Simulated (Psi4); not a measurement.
**AlOF2 (SMILES [O][Al]([F])[F]): UBHLYP/6-311+G(d,p)**

Aim: the energy change on altering one bond length of AlOF2 at UBHLYP/6-311+G**, from 2 runs. The job is set up through a Python script.

The results are computed with Psi4 1.11.

2 further runs of the same task are left out: 2 set aside as unsound or not needed.

**1. The system as given**

AlOF2: 4 atoms, total charge 0, spin state doublet. SMILES: `[O][Al]([F])[F]`. Geometry: relaxed at PBE0-D4/def2-TZVP.

Bond lengths: O1–Al2 1.725 Å, Al2–F3 1.631 Å, Al2–F4 1.631 Å. Angles: O1–Al2–F3 119.0°, O1–Al2–F4 119.0°, F3–Al2–F4 122.1°.

**2. A single-point energy at UBHLYP/6-311+G(d,p)**

Contents of alf2o.py:

```python
import psi4

psi4.set_memory(1600000000)
psi4.set_num_threads(1)
psi4.set_output_file('output.dat', False)

mol = psi4.geometry("""
0 2
O      0.682900    -0.910900     1.260000
Al    -0.000600     0.004300    -0.032400
F     -1.477200    -0.401600    -0.592500
F      0.850400     1.247900    -0.655300
units angstrom
symmetry c1
""")

options = {'reference': 'uks', 'puream': True, 'e_convergence': 1e-09, 'd_convergence': 1e-08, 'scf_type': 'pk', 'dft_radial_points': 99, 'dft_spherical_points': 590, 'maxiter': 200}
psi4.set_options(options)

e, wfn = psi4.energy('bhhlyp/6-311+G**', molecule=mol, return_wfn=True)
psi4.oeprop(wfn, 'DIPOLE', 'QUADRUPOLE', 'MAYER_INDICES', title='BHHLYP')
print(f'bhhlyp/6-311+G** energy: {e:.10f} Eh')
```

The run is started by

```
$ python alf2o.py
```

output.dat:

```text
[...]
  Running in c1 symmetry.
[...]
  Nuclear repulsion =  149.228779344674905
[...]
  Multiplicity = 2
[...]
  Nalpha       = 20
  Nbeta        = 19
[...]
    Number of basis functions: 96
[...]
   @UKS iter   1:  -517.26986352748384   -1.09835e+00   7.63403e-03 ADIIS/DIIS
[...]
   @UKS iter  13:  -517.44095128601487   -1.25056e-12   2.11000e-09 DIIS
[...]
   @S^2 Observed:                7.535108945E-01
[...]
    Orbital Energies [Eh]
    ---------------------
    Alpha Occupied:
       1A    -57.047411     2A    -25.304308     3A    -25.304303
       4A    -19.759743     5A     -4.506370     6A     -2.973535
       7A     -2.971474     8A     -2.969839     9A     -1.349755
      10A     -1.341654    11A     -1.145314    12A     -0.606275
      13A     -0.573853    14A     -0.550570    15A     -0.545416
      16A     -0.539586    17A     -0.532133    18A     -0.513942
      19A     -0.497583    20A     -0.459337
    Alpha Virtual:
      21A     -0.040187    22A      0.004192    23A      0.036719
      24A      0.036983    25A      0.066086    26A      0.076919
[...]
  @UKS Final Energy:  -517.44095128601487
   => Energetics <=
    Nuclear Repulsion Energy =            149.2287793446749049
    One-Electron Energy =               -1017.1827972746641535
    Two-Electron Energy =                 375.4313106583846320
    DFT Exchange-Correlation Energy =     -24.9182440144102593
    Empirical Dispersion Energy =           0.0000000000000000
    VV10 Nonlocal Energy =                  0.0000000000000000
    Total Energy =                       -517.4409512860148652
[...]
 Multipole Moments:
 ------------------------------------------------------------------------------------
     Multipole            Electronic (a.u.)      Nuclear  (a.u.)        Total (a.u.)
 ------------------------------------------------------------------------------------
 L = 1.  Multiply by 2.5417464519 to convert [e a0] to [Debye]
 Dipole X            :         -0.5833552            0.5603871           -0.0229681
 Dipole Y            :          0.7810958           -0.7503608            0.0307350
 Dipole Z            :         -1.1029864            1.0596341           -0.0433523
 Magnitude           :                                                    0.0578929
 L = 2.  Multiply by 1.3450342976 to convert [e a0^2] to [Debye ang]
 Quadrupole XX       :       -129.0947538          106.7030372          -22.3917166
 Quadrupole XY       :        -37.0914284           35.3980857           -1.6933427
[...]
```

The script printed:

```text
Memory set to   1.490 GiB by Python driver.
  Threads set to 1 by Python driver.
bhhlyp/6-311+G** energy: -517.4409512860 Eh
```

Wall time 15 s (1 thread of Intel Xeon Platinum 8375C at 2.90GHz (Ice Lake), shared host); peak memory 0.82 GiB.

**3. The distorted shape: energy and gradient at UBHLYP/6-311+G(d,p)**

Contents of run.py:

```python
import psi4

psi4.set_memory('1600 MB')
psi4.set_num_threads(1)
psi4.set_output_file('alf2o.out', False)

molecule = psi4.geometry("""
0 2
O      1.024668    -1.368524     1.906234
Al    -0.000600     0.004300    -0.032400
F     -1.477200    -0.401600    -0.592500
F      0.850400     1.247900    -0.655300
symmetry c1
""")

options = {'basis': '6-311+G**', 'reference': 'uks', 'puream': True, 'e_convergence': 1e-09, 'd_convergence': 1e-08, 'scf_type': 'pk', 'dft_radial_points': 99, 'dft_spherical_points': 590, 'maxiter': 200}
psi4.set_options(options)

E, wfn = psi4.gradient("BHHLYP", return_wfn=True)
psi4.oeprop(wfn, "MAYER_INDICES", "WIBERG_LOWDIN_INDICES", "LOWDIN_CHARGES", title="BHHLYP")
print('gradient / Eh bohr^-1')
print(E.np.round(6))
print(f'energy = {wfn.energy():.10f} Eh')
for k, v in sorted(psi4.core.scalar_variables().items()):
    print(f'{k:45s} {v:18.10f}')
```

The run is started by

```
$ python run.py
```

alf2o.out:

```text
[...]
  Running in c1 symmetry.
[...]
  Nuclear repulsion =  133.020592519176176
[...]
  Multiplicity = 2
[...]
  Nalpha       = 20
  Nbeta        = 19
[...]
    Number of basis functions: 96
[...]
   @UKS iter   1:  -517.09924210529550   -1.18444e+00   8.08143e-03 DIIS/ADIIS
[...]
   @UKS iter  17:  -517.33309025188134   -5.79803e-12   2.29062e-09 DIIS
[...]
   @S^2 Observed:                1.009577939E+00
[...]
    Orbital Energies [Eh]
    ---------------------
    Alpha Occupied:
       1A    -57.096781     2A    -25.320927     3A    -25.320922
       4A    -19.754714     5A     -4.547963     6A     -3.016065
       7A     -3.013550     8A     -3.010822     9A     -1.363889
      10A     -1.355867    11A     -1.092080    12A     -0.617922
      13A     -0.581884    14A     -0.561466    15A     -0.559347
      16A     -0.546754    17A     -0.539866    18A     -0.490236
      19A     -0.457935    20A     -0.413234
    Alpha Virtual:
      21A     -0.106706    22A     -0.024138    23A      0.024932
      24A      0.028702    25A      0.050878    26A      0.055480
[...]
  @UKS Final Energy:  -517.33309025188134
   => Energetics <=
    Nuclear Repulsion Energy =            133.0205925191761764
    One-Electron Energy =                -984.3495746041893426
    Two-Electron Energy =                 358.8345413967833224
    DFT Exchange-Correlation Energy =     -24.8386495636514297
    Empirical Dispersion Energy =           0.0000000000000000
    VV10 Nonlocal Energy =                  0.0000000000000000
    Total Energy =                       -517.3330902518813446
[...]
 Multipole Moments:
 ------------------------------------------------------------------------------------
     Multipole            Electronic (a.u.)      Nuclear  (a.u.)        Total (a.u.)
 ------------------------------------------------------------------------------------
 L = 1.  Multiply by 2.5417464519 to convert [e a0] to [Debye]
 Dipole X            :         -0.9899301            0.7516883           -0.2382418
 Dipole Y            :          1.3255143           -1.0065112            0.3190031
 Dipole Z            :         -1.8717900            1.4213570           -0.4504330
 Magnitude           :                                                    0.6011755
[...]
  -Total Gradient:
     Atom            X                  Y                   Z
    ------   -----------------  -----------------  -----------------
       1        0.022263791163    -0.029810365039     0.042096784048
       2       -0.023396544631     0.031347076002    -0.044256683004
       3        0.005119948023     0.002449312064     0.000965815977
       4       -0.003975224484    -0.004002035348     0.001216725574
[...]
```

Standard output:

```text
Memory set to   1.490 GiB by Python driver.
  Threads set to 1 by Python driver.
gradient / Eh bohr^-1
[[ 0.022264 -0.02981   0.042097]
 [-0.023397  0.031347 -0.044257]
 [ 0.00512   0.002449  0.000966]
 [-0.003975 -0.004002  0.001217]]
energy = -517.3330902519 Eh
CURRENT ENERGY                                   -517.3330902519
CURRENT REFERENCE ENERGY                         -517.3330902519
DD SOLVATION ENERGY                                 0.0000000000
DFT FUNCTIONAL TOTAL ENERGY                      -517.3330902519
DFT TOTAL ENERGY                                 -517.3330902519
DFT VV10 ENERGY                                     0.0000000000
DFT XC ENERGY                                     -24.8386495637
GRID ELECTRONS ALPHA                               20.0000005058
GRID ELECTRONS BETA                                19.0000003197
GRID ELECTRONS TOTAL                               39.0000008255
NUCLEAR REPULSION ENERGY                          133.0205925192
ONE-ELECTRON ENERGY                              -984.3495746042
PCM POLARIZATION ENERGY                             0.0000000000
PE ENERGY                                           0.0000000000
SCF ITERATION ENERGY                             -517.3330902519
SCF ITERATIONS                                     17.0000000000
SCF TOTAL ENERGY                                 -517.3330902519
TWO-ELECTRON ENERGY                               358.8345413968
XC GRID RADIAL POINTS                              99.0000000000
XC GRID SPHERICAL POINTS                          590.0000000000
XC GRID TOTAL POINTS                           227839.0000000000
```

It took 23 s on 1 thread of Intel Xeon Platinum 8375C at 2.90GHz (Ice Lake), shared host; peak memory 0.81 GiB.

**4. Summary of results**

Level: UBHLYP/6-311+G**.

| quantity | value |
| --- | --- |
| first shape: total energy | -517.44095 Eh |
| first shape: dipole moment | 0.15 D |
| first shape: HOMO energy (highest over α and β) | -11.63 eV |
| first shape: LUMO energy (lowest over α and β) | -3.44 eV |
| first shape: ⟨S²⟩ | 0.754 |
| distorted shape: total energy | -517.33309 Eh |
| distorted shape: dipole moment | 1.53 D |
| distorted shape: HOMO energy (highest over α and β) | -9.27 eV |
| distorted shape: LUMO energy (lowest over α and β) | -2.90 eV |
| distorted shape: ⟨S²⟩ | 1.010 |
| distorted shape: largest force on an atom | 3.037 eV/Å |
| energy change with the O1–Al2 bond stretched from 1.725 to 2.587 Å | 2.935 eV |

With the O1–Al2 bond stretched from 1.725 to 2.587 Å the energy rises by 2.94 eV (68 kcal/mol). The first shape isn't relaxed at this level, so the change isn't measured from a minimum. ⟨S²⟩ (distorted shape) is 1.01 where a pure doublet has 0.75: the reference is spin-contaminated.
